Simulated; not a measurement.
# SiB3: one candidate structure, part 2 of 4

Aim: relax SiB3 from this start, Cu3Au (L1_2) type (Pm-3m, No. 221), and see where it ends.

DFT PBE, scalar-relativistic, plane waves, PAW. Earlier steps stand in the parts before.

## (6) Stability test: the unmoved cell on a coarse mesh

input.yaml reads:

```yaml
crystal:
  lattice:
    - [-3.1232206815, 0.0, 0.0]
    - [0.0, 0.0, -3.1232206815]
    - [0.0, -6.2464413631, 0.0]
  atoms:
    - { symbol: Si, position: [1.0, 1.0, 1.0] }
    - { symbol: Si, position: [1.0, 1.0, 0.5] }
    - { symbol: B, position: [1.0, 0.5, 0.75] }
    - { symbol: B, position: [1.0, 0.5, 0.25] }
    - { symbol: B, position: [0.5, 0.5, 0.5] }
    - { symbol: B, position: [0.5, 0.5, 1.0] }
    - { symbol: B, position: [0.5, 1.0, 0.75] }
    - { symbol: B, position: [0.5, 1.0, 0.25] }
basis:
  ecutwfc: 420
kpoints:
  mp_grid: { grid: [8, 8, 4] }
hamiltonian:
  xc: pbe
scf:
  occupations: { method: gaussian, width: 0.1 }
output:
  forces: true
  stress: true
  eigenvalues: true
```

Started as:

```console
dft run input.yaml --threads 1 --pin off --max-ram 2560MiB --backend cpu --events-out ev --progress --plain --runs-dir out
```

The log of the run, shortened:

```text
[...]
SCF converged after 6 iterations
Free energy (F): -2196.159668 eV
[...]
E sigma→0 (E₀):  -2196.152855 eV
Entropy (-TS):   -0.013624 eV (-1.703 meV/atom)
Fermi energy:    13.555905 eV
[...]
--- Forces (eV/Å), atoms counted from 1 ---
  atom   1  Si     0.00000000    -0.00000000     0.00000000
  atom   2  Si    -0.00000000    -0.00000000    -0.00000000
  atom   3  B      0.00000000     0.00000000     0.00000000
[...]
--- Stress (GPa, compression-positive) ---
       -0.182065       0.000000      -0.000000
        0.000000      -0.182038      -0.000000
       -0.000000      -0.000000      -0.182065
  P = ⅓ Tr σ = -0.1821 GPa (-1.821 kbar)
--- Band table (eV; the first three rows and the last of 45) ---
  k-point 0: bands = ["-4.1304", "-1.1130", "-0.5241", "7.1034", "7.1034", "7.1034", "10.2143", "10.2143", "10.8781", "10.8781", "10.9126", "10.9126", "11.9586", "13.0607", "14.0906", "14.7457", "15.9530", "17.5867", "17.5867", "17.5867", "19.8455"]
[...]
```

Wall time 2.6 s (1 thread of Arm Neoverse V2, shared host); peak memory 0.32 GiB.

The cell is 2 times the relaxed one, so that distortions of longer period can show.

[end of part 2 of 4]
